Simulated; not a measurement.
# RbSi8: a trial structure relaxed

Aim: relax a trial structure of RbSi8 and see where it ends.

Program: an electronic-structure code. Level of theory: DFT PBE, scalar-relativistic, plane waves, PAW. These are calculated values, not measurements.

## (1) Starting point

Symmetry: Amm2, No. 38, orthorhombic system. Conventional cell: a = 6.384 Å, b = 8.573 Å, c = 5.922 Å, α = 90.00°, β = 90.00°, γ = 90.00°. Rb (site symmetry mm2) has 10 Si at 2.85 to 3.22 Å as nearest neighbours. Si (site symmetry 1) has 6 Si at 2.12 to 2.96 Å and 1 Rb at 2.85 Å as nearest neighbours. Around Si (site symmetry m) lie 4 Si at 2.14 Å. Si (site symmetry m) is surrounded by 3 Si at 2.12 Å.

Coordinates:

```xyz
9
Lattice="6.3843 0.0000 0.0000 0.0000 4.2867 2.9610 0.0000 -4.2867 2.9610" Properties=species:S:1:pos:R:3 pbc="T T T"
Rb    3.1921    0.0000    4.9348
Si    1.3980    2.1151    1.5607
Si    4.9863   -2.1151    1.5607
Si    1.3980   -2.1151    1.5607
Si    4.9863    2.1151    1.5607
Si    0.0000    2.7975    3.0320
Si    0.0000   -2.7975    3.0320
Si    3.1921   -1.0620    1.9556
Si    3.1921    1.0620    1.9556
```

Recipe of the guess: 3-, 4-connected net of one element, guests in its cages (Amm2, No. 38). Its size is a rough estimate.

## (2) Probe: one point on a coarse mesh

input.yaml

```yaml
crystal:
  lattice:
    - [6.38429893, 0.0, 0.0]
    - [0.0, 4.28667401, 2.96099326]
    - [0.0, -4.28667401, 2.96099326]
  atoms:
    - { symbol: Rb, position: [0.5, 0.8333, 0.8333] }
    - { symbol: Si, position: [0.21897726, 0.51023861, 0.01683373] }
    - { symbol: Si, position: [0.78102274, 0.01683373, 0.51023861] }
    - { symbol: Si, position: [0.21897726, 0.01683373, 0.51023861] }
    - { symbol: Si, position: [0.78102274, 0.51023861, 0.01683373] }
    - { symbol: Si, position: [0.0, 0.83828013, 0.18568576] }
    - { symbol: Si, position: [0.0, 0.18568576, 0.83828013] }
    - { symbol: Si, position: [0.5, 0.20636464, 0.45410223] }
    - { symbol: Si, position: [0.5, 0.45410223, 0.20636464] }
basis:
  ecutwfc: 420
kpoints:
  mp_grid: { grid: [4, 4, 4] }
hamiltonian:
  xc: pbe
scf:
  occupations: { method: gaussian, width: 0.1 }
  lower_state_search: "off"
output:
  forces: true
  stress: true
  eigenvalues: true
```

Run with:

```
> dft run input.yaml --threads 1 --pin off --max-ram 2560MiB --backend cpu --events-out ev --progress --plain --runs-dir out
```

Log (excerpt; [...] marks lines left out):

```text
Warning: RAYON_NUM_THREADS=1 ignored (pool sized by the plan → 1); use --threads N
[...]
Pseudopotentials: kind: paw
Pseudopotential: Rb, paw, valence charge 9, recommended cutoff 420 eV (normal), Rb.paw
Pseudopotential: Si, paw, valence charge 4, recommended cutoff 420 eV (normal), Si.paw
Functional definition: PBE
[...]
Crystal: 9 atoms, lattice volume = 162.069 Å³
Basis set: ecut = 420 eV, 3187 PW (Γ), exchange–correlation on 90×72×72 points (8 copies of the dense FFT grid, shifted against one another)
Bands: 30, of which v1, the nominal top of the filled ones, is band 21 counted from 1 (20 counted from 0)
Symmetry: 4 space group operations
Space group: Amm2 (ITA 38), of the structure as read, at distance tolerance 5.5e-5 Å
[...]
Entropy (-TS):   -0.020522 eV (-2.280 meV/atom)
Fermi energy:    8.382124 eV
[...]
--- Forces (eV/Å), atoms counted from 1 ---
  atom   1  Rb    -0.00000000     0.00000000     0.65910578
  atom   2  Si     0.50132269     0.47670466    -0.74274163
  atom   3  Si    -0.50132269    -0.47670466    -0.74274163
  atom   4  Si     0.50132269    -0.47670466    -0.74274163
  atom   5  Si    -0.50132269     0.47670466    -0.74274163
  atom   6  Si    -0.00000000     4.53254114    -0.30199642
  atom   7  Si     0.00000000    -4.53254114    -0.30199642
  atom   8  Si     0.00000000     0.04267863     1.45791685
[...]
--- Stress (GPa, compression-positive) ---
       42.919864      -0.000000      -0.000000
       -0.000000      24.521670      -0.000000
       -0.000000      -0.000000      33.412277
  P = ⅓ Tr σ = 33.6179 GPa (336.179 kbar)
--- Band table (eV; the first three rows and the last of 21) ---
[...]
```

It took 10 s on 1 thread of Arm Neoverse V2, shared host; peak memory 0.35 GiB.

The probe gives pressure 33.6 GPa, largest force 4.54 eV/Å, gap on this mesh none (metal). A cheap, loose relaxation comes first.

## (3) Rough relaxation on the coarse mesh

Changes to input.yaml since step 2:

```diff
@@ -28 +28,6 @@
   eigenvalues: true
+relax:
+  adjacent_minimum: "off"
+  f_tol: 0.04
+  max_steps: 70
+  cell: { stress_tol: 0.4 }
```

Run with:

```
> dft run input.yaml --threads 1 --pin off --max-ram 2560MiB --backend cpu --events-out ev --progress --plain --runs-dir out
```

Log:

```text
Warning: RAYON_NUM_THREADS=1 ignored (pool sized by the plan → 1); use --threads N
Engine: dft, aarch64-unknown-linux-gnu
Pseudopotentials: kind: paw
Pseudopotential: Rb, paw, valence charge 9, recommended cutoff 420 eV (normal), Rb.paw
Pseudopotential: Si, paw, valence charge 4, recommended cutoff 420 eV (normal), Si.paw
Functional definition: PBE
  parameter kappa = 0.804
  parameter beta = 0.06672455060314922
  exchange = pbe_x(kappa = kappa, mu = beta*pi^2/3)
  correlation = pbe_c(beta = beta)
Crystal: 9 atoms, lattice volume = 162.069 Å³
Basis set: ecut = 420 eV, 3187 PW (Γ), exchange–correlation on 90×72×72 points (8 copies of the dense FFT grid, shifted against one another)
Bands: 30, of which v1, the nominal top of the filled ones, is band 21 counted from 1 (20 counted from 0)
Symmetry: 4 space group operations
Space group: Amm2 (ITA 38), of the structure as read, at distance tolerance 5.5e-5 Å
k-points: 21 of 64 (time reversal used)
Non-local potential: Rb, projectors of the file, l = 0: 3, l = 1: 2, l = 2: 2
Non-local potential: Si, projectors of the file, l = 0: 2, l = 1: 2, l = 2: 2
PAW form: soft (Blöchl's): semilocal exchange-correlation on the pseudo side does not see the compensation charge
PAW one-centre angular grid: Rb, 110 points (default); XC on 64 Gauss nodes
PAW one-centre angular grid: Si, 110 points (default); XC on 64 Gauss nodes
Initial density: superposition of atomic densities (neutral atoms: chi_scale 0, normalization atom), corrected by the library's trained network
Initial wavefunctions: pseudopotential atomic-orbital guess
Functional: x = pbe(κ = 0.804, μ = 0.2195149727645171), c = pbe(β = 0.06672455060314922)
SCF iter   1: F=—  HF=-8343.015833 eV  |F-HF|=—  |Δ(HF+E_count)|=         —  Δρ=4.26e-3  dr2=6.45e-2  ethr=1.77e-3  ⟨swp⟩=7.6  Hψ=3641  notcnv=0
preconditioner: auto → Kerker (q_TF=auto, 2.170 Å⁻¹)  [metal: Δε(μ)=0.046 eV  Ē_g=8.903 eV  σ=0.100 eV  W_gap=0.26  n_scr=24 (ndim 8)  ℏωp=18.2 eV  f_vac=0.009  D(μ)=4.02/eV (n_scr^D=22)]
SCF iter   2: F=—  HF=-8343.010003 eV  |F-HF|=—  |Δ(HF+E_count)|=   5.83e-3  Δρ=2.42e-3  dr2=1.99e-2  ethr=1.57e-4  ⟨swp⟩=1.1  Hψ=801  notcnv=0  defer=1
SCF iter   3: F=—  HF=-8343.008998 eV  |F-HF|=—  |Δ(HF+E_count)|=   1.01e-3  Δρ=4.13e-4  dr2=5.30e-4  ethr=4.85e-5  ⟨swp⟩=2.1  Hψ=765  notcnv=0  defer=1
SCF iter   4: F=—  HF=-8343.009174 eV  |F-HF|=—  |Δ(HF+E_count)|=   1.77e-4  Δρ=1.67e-4  dr2=1.40e-4  ethr=1.29e-6  ⟨swp⟩=2.1  Hψ=886  notcnv=0  defer=1
SCF iter   5: F=—  HF=-8343.009248 eV  |F-HF|=—  |Δ(HF+E_count)|=   7.37e-5  Δρ=6.05e-5  dr2=1.77e-5  ethr=3.43e-7  ⟨swp⟩=2.2  Hψ=856  notcnv=0  defer=1
SCF iter   6: F=—  HF=-8343.009291 eV  |F-HF|=—  |Δ(HF+E_count)|=   4.23e-5  Δρ=2.25e-5  dr2=2.63e-6  ethr=4.33e-8  ⟨swp⟩=2.3  Hψ=927  notcnv=0  defer=1
SCF iter   7: F=—  HF=-8343.009292 eV  |F-HF|=—  |Δ(HF+E_count)|=   1.59e-6  Δρ=7.18e-6  dr2=1.97e-7  ethr=6.41e-9  ⟨swp⟩=2.0  Hψ=843  notcnv=0  defer=1
SCF iter   8: F=-8343.009292 eV  HF=-8343.009292 eV  |F-HF|=4.10e-9  |Δ(HF+E_count)|=   1.34e-7  Δρ=1.83e-6  dr2=1.20e-8  ethr=2.44e-10  ⟨swp⟩=11.3  Hψ=3042  notcnv=0
SCF 1 converged in 8 iterations: F = -8343.009292 eV  dr2 = 1.20e-8
relax step   1: F+E_penalty+E_count = -8343.00929225 eV  Δ(F+E_penalty+E_count) = +0.000e0 eV  max|allowed force component| = 4.533e0 eV/Å  Δτ_max = 0.0000 Å  P = +33.618 GPa  Ω = 162.069 Å³  (8 SCF iters, dr2 threshold 1.00e-7 eV, accepted)
Crystal: 9 atoms, lattice volume = 184.482 Å³
Basis set: ecut = 420 eV, 3595 PW (Γ), exchange–correlation on 90×72×72 points (8 copies of the dense FFT grid, shifted against one another)
Initial density: handed on by an earlier stage of this run
Initial wavefunctions: those handed on with the density
iter 1 solved again at ethr=1.33e-3 eV; its pass at ethr=3.10e-3 eV (dr2=5.47e-1 eV) is discarded
SCF iter   1: F=—  HF=-8347.428951 eV  |F-HF|=—  |Δ(HF+E_count)|=         —  Δρ=1.21e-2  dr2=5.53e-1  ethr=1.33e-3  ⟨swp⟩=1.0  Hψ=3984  notcnv=0
preconditioner: auto → LDOS  [metal: Δε(μ)=0.008 eV  Ē_g=8.470 eV  σ=0.100 eV  W_gap=0.04  n_scr=24 (ndim 8)  ℏωp=17.1 eV  f_vac=0.019  D(μ)=4.71/eV (n_scr^D=24)  β→1.0]
SCF iter   2: F=—  HF=-8347.279030 eV  |F-HF|=—  |Δ(HF+E_count)|=   1.50e-1  Δρ=7.98e-3  dr2=2.38e-1  ethr=1.33e-3  ⟨swp⟩=3.3  Hψ=1444  notcnv=0  defer=1
SCF iter   3: F=—  HF=-8347.243649 eV  |F-HF|=—  |Δ(HF+E_count)|=   3.54e-2  Δρ=1.82e-3  dr2=1.51e-2  ethr=5.81e-4  ⟨swp⟩=2.7  Hψ=1152  notcnv=0  defer=58
SCF iter   4: F=—  HF=-8347.241517 eV  |F-HF|=—  |Δ(HF+E_count)|=   2.13e-3  Δρ=6.54e-4  dr2=1.57e-3  ethr=3.68e-5  ⟨swp⟩=2.0  Hψ=860  notcnv=0  defer=58
SCF iter   5: F=—  HF=-8347.241602 eV  |F-HF|=—  |Δ(HF+E_count)|=   8.49e-5  Δρ=2.15e-4  dr2=1.06e-4  ethr=3.83e-6  ⟨swp⟩=2.0  Hψ=812  notcnv=0  defer=58
SCF iter   6: F=—  HF=-8347.241575 eV  |F-HF|=—  |Δ(HF+E_count)|=   2.72e-5  Δρ=5.16e-5  dr2=4.24e-6  ethr=2.59e-7  ⟨swp⟩=2.1  Hψ=923  notcnv=0  defer=58
SCF iter   7: F=-8347.241577 eV  HF=-8347.241577 eV  |F-HF|=3.98e-9  |Δ(HF+E_count)|=   2.13e-6  Δρ=1.57e-5  dr2=4.87e-7  ethr=2.20e-9  ⟨swp⟩=11.9  Hψ=3595  notcnv=0
SCF 2 converged in 7 iterations: F = -8347.241577 eV  dr2 = 4.87e-7
relax step   2: F+E_penalty+E_count = -8347.24157675 eV  Δ(F+E_penalty+E_count) = -4.232e0 eV  max|allowed force component| = 3.010e0 eV/Å  Δτ_max = 0.1278 Å  P = +12.602 GPa  Ω = 184.482 Å³  energy of the carried Pulay correction = -3.313e-3 eV  (7 SCF iters, dr2 threshold 9.00e-7 eV, accepted)
Crystal: 9 atoms, lattice volume = 193.694 Å³
Basis set: ecut = 420 eV, 3815 PW (Γ), exchange–correlation on 90×72×72 points (8 copies of the dense FFT grid, shifted against one another)
iter 1 solved again at ethr=7.95e-4 eV; its pass at ethr=3.10e-3 eV (dr2=3.26e-1 eV) is discarded
SCF iter   1: F=—  HF=-8349.058703 eV  |F-HF|=—  |Δ(HF+E_count)|=         —  Δρ=1.00e-2  dr2=3.20e-1  ethr=7.95e-4  ⟨swp⟩=1.0  Hψ=3996  notcnv=0
preconditioner: auto → LDOS  [metal: Δε(μ)=0.007 eV  Ē_g=8.285 eV  σ=0.100 eV  W_gap=0.04  n_scr=24 (ndim 8)  ℏωp=16.7 eV  f_vac=0.014  D(μ)=4.47/eV (n_scr^D=24)  β→1.0]
SCF iter   2: F=—  HF=-8349.010764 eV  |F-HF|=—  |Δ(HF+E_count)|=   4.79e-2  Δρ=5.41e-3  dr2=1.30e-1  ethr=7.81e-4  ⟨swp⟩=3.1  Hψ=1323  notcnv=0
preconditioner: auto → Kerker (q_TF=auto, 2.106 Å⁻¹)  [metal: Δε(μ)=0.029 eV  Ē_g=8.293 eV  σ=0.100 eV  W_gap=0.16  n_scr=24 (ndim 8)  ℏωp=16.7 eV  f_vac=0.010  D(μ)=4.43/eV (n_scr^D=24)  β→0.5]
SCF iter   3: F=—  HF=-8348.973532 eV  |F-HF|=—  |Δ(HF+E_count)|=   3.72e-2  Δρ=1.73e-3  dr2=7.49e-3  ethr=3.18e-4  ⟨swp⟩=2.1  Hψ=1061  notcnv=0  defer=14
SCF iter   4: F=—  HF=-8348.973368 eV  |F-HF|=—  |Δ(HF+E_count)|=   1.63e-4  Δρ=2.69e-4  dr2=3.42e-4  ethr=1.83e-5  ⟨swp⟩=2.2  Hψ=930  notcnv=0  defer=14
SCF iter   5: F=—  HF=-8348.973430 eV  |F-HF|=—  |Δ(HF+E_count)|=   6.11e-5  Δρ=1.13e-4  dr2=8.58e-5  ethr=8.34e-7  ⟨swp⟩=2.2  Hψ=833  notcnv=0  defer=14
SCF iter   6: F=—  HF=-8348.973497 eV  |F-HF|=—  |Δ(HF+E_count)|=   6.75e-5  Δρ=4.57e-5  dr2=1.50e-5  ethr=2.09e-7  ⟨swp⟩=2.0  Hψ=777  notcnv=0  defer=14
SCF iter   7: F=—  HF=-8348.973515 eV  |F-HF|=—  |Δ(HF+E_count)|=   1.77e-5  Δρ=1.58e-5  dr2=1.68e-6  ethr=3.66e-8  ⟨swp⟩=2.1  Hψ=861  notcnv=0  defer=14
SCF iter   8: F=-8348.973516 eV  HF=-8348.973516 eV  |F-HF|=2.23e-8  |Δ(HF+E_count)|=   1.19e-6  Δρ=4.90e-6  dr2=1.09e-7  ethr=2.20e-9  ⟨swp⟩=10.4  Hψ=3151  notcnv=0
SCF 3 converged in 8 iterations: F = -8348.973516 eV  dr2 = 1.09e-7
relax step   3: F+E_penalty+E_count = -8348.97351598 eV  Δ(F+E_penalty+E_count) = -1.732e0 eV  max|allowed force component| = 1.481e0 eV/Å  Δτ_max = 0.1949 Å  P = +4.472 GPa  Ω = 193.694 Å³  energy of the carried Pulay correction = -4.554e-3 eV  (8 SCF iters, dr2 threshold 9.00e-7 eV, accepted)
[... 13 lines left out ...]
relax step   4: F+E_penalty+E_count = -8349.44629584 eV  Δ(F+E_penalty+E_count) = -4.728e-1 eV  max|allowed force component| = 2.883e0 eV/Å  Δτ_max = 0.1947 Å  P = +0.366 GPa  Ω = 198.023 Å³  energy of the carried Pulay correction = -5.116e-3 eV  (7 SCF iters, dr2 threshold 9.00e-7 eV, accepted)
[... 11 lines left out ...]
relax step   5: F+E_penalty+E_count = -8350.36784668 eV  Δ(F+E_penalty+E_count) = -9.216e-1 eV  max|allowed force component| = 8.960e-1 eV/Å  Δτ_max = 0.1951 Å  P = -1.194 GPa  Ω = 196.541 Å³  energy of the carried Pulay correction = -4.925e-3 eV  (6 SCF iters, dr2 threshold 9.00e-7 eV, accepted)
[... 12 lines left out ...]
relax step   6: F+E_penalty+E_count = -8350.83342032 eV  Δ(F+E_penalty+E_count) = -4.656e-1 eV  max|allowed force component| = 1.073e0 eV/Å  Δτ_max = 0.2000 Å  P = -1.234 GPa  Ω = 192.824 Å³  energy of the carried Pulay correction = -4.439e-3 eV  (7 SCF iters, dr2 threshold 9.00e-7 eV, accepted)
[... 11 lines left out ...]
relax step   7: F+E_penalty+E_count = -8350.98456955 eV  Δ(F+E_penalty+E_count) = -1.511e-1 eV  max|allowed force component| = 3.717e-1 eV/Å  Δτ_max = 0.1949 Å  P = -0.949 GPa  Ω = 191.398 Å³  energy of the carried Pulay correction = -4.251e-3 eV  (6 SCF iters, dr2 threshold 9.00e-7 eV, accepted)
[... 10 lines left out ...]
relax step   8: F+E_penalty+E_count = -8351.03895007 eV  Δ(F+E_penalty+E_count) = -5.438e-2 eV  max|allowed force component| = 2.139e-2 eV/Å  Δτ_max = 0.0701 Å  P = +0.180 GPa  Ω = 188.117 Å³  energy of the carried Pulay correction = -3.810e-3 eV  (5 SCF iters, dr2 threshold 9.00e-7 eV, accepted)
[... 8 lines left out ...]
relax step   9: F+E_penalty+E_count = -8351.04115355 eV  Δ(F+E_penalty+E_count) = -2.203e-3 eV  max|allowed force component| = 3.811e-2 eV/Å  Δτ_max = 0.0074 Å  P = +0.023 GPa  Ω = 188.425 Å³  energy of the carried Pulay correction = -3.852e-3 eV  (4 SCF iters, dr2 threshold 9.00e-7 eV, accepted)
Basis set: ecut = 420 eV, 3701 PW (Γ), exchange–correlation on 90×80×80 points (8 copies of the dense FFT grid, shifted against one another)
Initial wavefunctions: pseudopotential atomic-orbital guess (no wavefunctions were taken with the density)
iter 1 solved again at ethr=2.36e-7 eV; its pass at ethr=3.10e-3 eV (dr2=9.69e-5 eV) is discarded
SCF iter   1: F=—  HF=-8351.050030 eV  |F-HF|=—  |Δ(HF+E_count)|=         —  Δρ=1.36e-4  dr2=3.87e-6  ethr=2.36e-7  ⟨swp⟩=4.2  Hψ=5412  notcnv=0
preconditioner: auto → LDOS  [metal: Δε(μ)=0.043 eV  Ē_g=8.353 eV  σ=0.100 eV  W_gap=0.24  n_scr=24 (ndim 8)  ℏωp=16.9 eV  f_vac=0.017  D(μ)=2.89/eV (n_scr^D=16)  β→1.0]
SCF iter   2: F=—  HF=-8351.050154 eV  |F-HF|=—  |Δ(HF+E_count)|=   1.24e-4  Δρ=1.08e-5  dr2=4.38e-7  ethr=9.45e-9  ⟨swp⟩=2.0  Hψ=1048  notcnv=0
SCF iter   3: F=—  HF=-8351.050154 eV  |F-HF|=—  |Δ(HF+E_count)|=   2.33e-9  Δρ=5.76e-6  dr2=1.65e-7  ethr=1.07e-9  ⟨swp⟩=2.0  Hψ=1057  notcnv=0
SCF iter   4: F=—  HF=-8351.050154 eV  |F-HF|=—  |Δ(HF+E_count)|=   3.53e-8  Δρ=2.42e-6  dr2=2.52e-8  ethr=4.02e-10  ⟨swp⟩=2.6  Hψ=899  notcnv=0
SCF iter   5: F=-8351.050154 eV  HF=-8351.050154 eV  |F-HF|=9.37e-10  |Δ(HF+E_count)|=   6.22e-9  Δρ=5.35e-7  dr2=1.34e-9  ethr=1.40e-11  ⟨swp⟩=7.2  Hψ=2805  notcnv=0
SCF 10 converged in 5 iterations: F = -8351.050154 eV  dr2 = 1.34e-9
relax step  10: F+E_penalty+E_count = -8351.05015412 eV  Δ(F+E_penalty+E_count) = -9.001e-3 eV  max|allowed force component| = 3.884e-2 eV/Å  Δτ_max = 0.0000 Å  P = +0.080 GPa  Ω = 188.425 Å³  stress off target by 2.77e-1 GPa  SCF on the basis re-selected at this cell (its energy is not comparable with the rows above)  (5 SCF iters)
basis re-selected at this cell: Δ(F+E_penalty+E_count) = -9.001e-3 eV, ΔP = +0.058 GPa vs the last step (what re-selecting the basis moved, of the pressure what is left beyond the Pulay correction that the steps carried, after the strain that the cell walked since its last selection, with what the two solves' SCF thresholds leave and, on support functions, any second-order correction that the steps lacked; it is no measure of the basis error at this ecutwfc). The dense FFT grid was sized anew with the basis: this SCF ran on 45×40×40 points, the steps before it on 45×36×36, so part of this shift can come from that change (see relax.cell in the input reference). This SCF's stress stands 2.77e-1 GPa from its target on what of the cell is left free (relax.cell.stress_tol is 4.00e-1 GPa) and its largest allowed force component is 3.88e-2 eV/Å (relax.f_tol is 4.00e-2 eV/Å): within both
SCF converged after 5 iterations
Free energy (F): -8351.050154 eV
Harris-Foulkes:  -8351.050154 eV  (|F-HF|=9.37e-10)
Internal energy: -8351.035694 eV  (E = F + TS)
E sigma→0 (E₀):  -8351.042924 eV
Entropy (-TS):   -0.014460 eV (-1.607 meV/atom)
Fermi energy:    7.001163 eV
--- Per-component energies (eV) ---
  E_band       = -7.329780
  E_kinetic    = 512.975289
  E_local      = -791.416654  (includes V_loc(G=0)·N_el)
  E_nonlocal   = 378.776864
  E_hartree    = 228.944361
  E_xc         = -572.386831
  E_vxc        = -511.269146  (∫ρ·V_xc dr)
  E_paw        = -6717.565989  (= ΣΔE_a)
  E_vpaw       = -54.285168  (= ΣTr[D̂ρ^β])
  E_aug_tail   = 0.000052  (compensation charges beyond the density's cutoff)
  E_ewald      = -1390.362787
  E_smearing   = -0.014460  (= −TS)
  E_closure    = -0.000000  (closes the sum)
  Σ components = -8351.050154   (vs F -8351.050154, Δ=0.00e0)
--- Forces (eV/Å), atoms counted from 1 ---
  atom   1  Rb     0.00000000    -0.00000000    -0.00102068
  atom   2  Si     0.00358888     0.00143025     0.00093355
  atom   3  Si    -0.00358888    -0.00143025     0.00093355
  atom   4  Si     0.00358888    -0.00143025     0.00093355
  atom   5  Si    -0.00358888     0.00143025     0.00093355
  atom   6  Si     0.00000000     0.03884008    -0.00321184
  atom   7  Si    -0.00000000    -0.03884008    -0.00321184
  atom   8  Si     0.00000000     0.01573801     0.00185243
  atom   9  Si    -0.00000000    -0.01573801     0.00185243
  max |Σ_I F_I| component: 5.31e-6 eV/Å
--- Stress (GPa, compression-positive) ---
       -0.062859      -0.000000       0.000000
       -0.000000       0.277284      -0.000000
        0.000000      -0.000000       0.026199
  P = ⅓ Tr σ = 0.0802 GPa (0.802 kbar)
--- Band table (eV; the first three rows and the last of 21) ---
  k-point 0: bands = ["-20.0786", "-5.1639", "-4.6392", "-4.6243", "-4.4443", "-2.5207", "-1.4091", "-1.2457", "-0.9869", "0.4394", "1.5085", "1.6387", "2.3427", "2.3695", "2.6538", "3.6133", "4.8768", "5.3414", "5.4225", "6.3109", "6.3406", "7.9002", "8.5625", "8.9173", "9.5347", "10.1492", "10.1723", "10.2668", "10.3284", "10.3312"]
  k-point 1: bands = ["-20.0778", "-5.2166", "-4.5871", "-4.5713", "-4.3710", "-2.5909", "-2.1290", "-1.1034", "-0.4729", "0.4348", "0.4702", "1.8375", "2.4130", "2.8799", "3.8243", "4.1846", "4.7151", "4.7668", "5.0181", "6.6635", "7.2536", "7.5915", "8.2431", "8.7806", "9.4304", "9.5284", "9.7326", "10.1193", "10.3063", "10.5356"]
  k-point 2: bands = ["-20.0770", "-5.2644", "-4.5488", "-4.5399", "-4.1817", "-3.1595", "-1.4912", "-1.4007", "-0.7227", "-0.3958", "1.5023", "1.8889", "2.5401", "2.5498", "4.4584", "4.4739", "4.7772", "4.8733", "5.8930", "6.0384", "7.6464", "7.9187", "8.3514", "8.4210", "8.6233", "8.8801", "8.9723", "9.6089", "10.5003", "10.9068"]
  k-point 20: bands = ["-20.0757", "-5.2651", "-4.6799", "-4.5914", "-3.9295", "-2.4998", "-2.2037", "-1.9854", "-0.9923", "-0.1363", "1.6737", "1.7651", "2.6246", "2.6341", "4.8795", "5.0571", "5.4126", "5.5331", "5.5747", "5.9256", "7.5830", "7.7639", "7.9714", "8.5754", "8.6572", "8.9097", "9.2490", "9.7463", "9.9268", "10.5022"]
--- Relaxed structure (9 steps of the walk, 9 accepted, 1 SCFs on fresh bases) ---
  F+E_penalty+E_count = -8351.05015412 eV   max|allowed force component| = 3.884e-2 eV/Å   (the final SCF, on the basis selected at the relaxed cell)
  cell:  # Å, volume = 188.4254 Å³
    - [6.402789031400582, -2.6700514545603794e-17, -2.8685172996756144e-17]
    - [-3.1231777811130117e-17, 4.609632451608993, 3.192080930133388]
    - [4.623811976006226e-18, -4.609632451608993, 3.192080930133388]
  atoms:
    - { symbol: Rb, position: [0.5, 0.9524237234523867, 0.9524237234523867] }
    - { symbol: Si, position: [0.24031685871975464, 0.4524339932072767, -0.04758829346709387] }
    - { symbol: Si, position: [0.7596831412802454, -0.04758829346709387, 0.4524339932072767] }
    - { symbol: Si, position: [0.24031685871975464, -0.04758829346709387, 0.4524339932072767] }
    - { symbol: Si, position: [0.7596831412802454, 0.4524339932072767, -0.04758829346709387] }
    - { symbol: Si, position: [-1.206462444175485e-19, 0.8199909922878696, 0.08505099159675511] }
    - { symbol: Si, position: [6.017794023971402e-18, 0.08505099159675511, 0.8199909922878696] }
    - { symbol: Si, position: [0.5, 0.3192489976525493, 0.5854713355300742] }
    - { symbol: Si, position: [0.5, 0.5854713355300742, 0.3192489976525493] }
```

It took 2 min on 1 thread of Arm Neoverse V2, shared host; peak memory 0.4 GiB.

Relaxation path:

| step | energy from step 1 (eV/cell) | largest force component (eV/Å) | pressure (GPa) | volume (Å³) |
| --- | --- | --- | --- | --- |
| 1 | 0.0000 | 4.5325 | 33.62 | 162.07 |
| 2 | -4.2323 | 3.0101 | 12.60 | 184.48 |
| 3 | -5.9642 | 1.4810 | 4.47 | 193.69 |
| 4 | -6.4370 | 2.8835 | 0.37 | 198.02 |
| 5 | -7.3586 | 0.8960 | -1.19 | 196.54 |
| 6 | -7.8241 | 1.0733 | -1.23 | 192.82 |
| 7 | -7.9753 | 0.3717 | -0.95 | 191.40 |
| 8 | -8.0297 | 0.0214 | 0.18 | 188.12 |
| 9 | -8.0319 | 0.0381 | 0.02 | 188.43 |
| 10 | -8.0409 | 0.0388 | 0.08 | 188.43 |

Step 1 is the start. Step 10 repeats the geometry before it on a plane-wave basis chosen anew for that cell, so its energy need not be comparable with the rows above.

Lengths and angles in the start's conventional setting:

|  | before | after | change |
| --- | --- | --- | --- |
| a (Å) | 6.384 | 6.403 | +0.3 % |
| b (Å) | 8.573 | 9.219 | +7.5 % |
| c (Å) | 5.922 | 6.384 | +7.8 % |
| volume (Å³/atom) | 18.01 | 20.94 | +16.3 % |
| shortest distance (Å) | 2.118 | 2.444 | +15.4 % |
| space group (0.01 Å) | Amm2 | Cmmm | changed |

Forces and stress were held to the start's 4 operations: a distortion of lower symmetry was not tested.

[end of part 1 of 2]
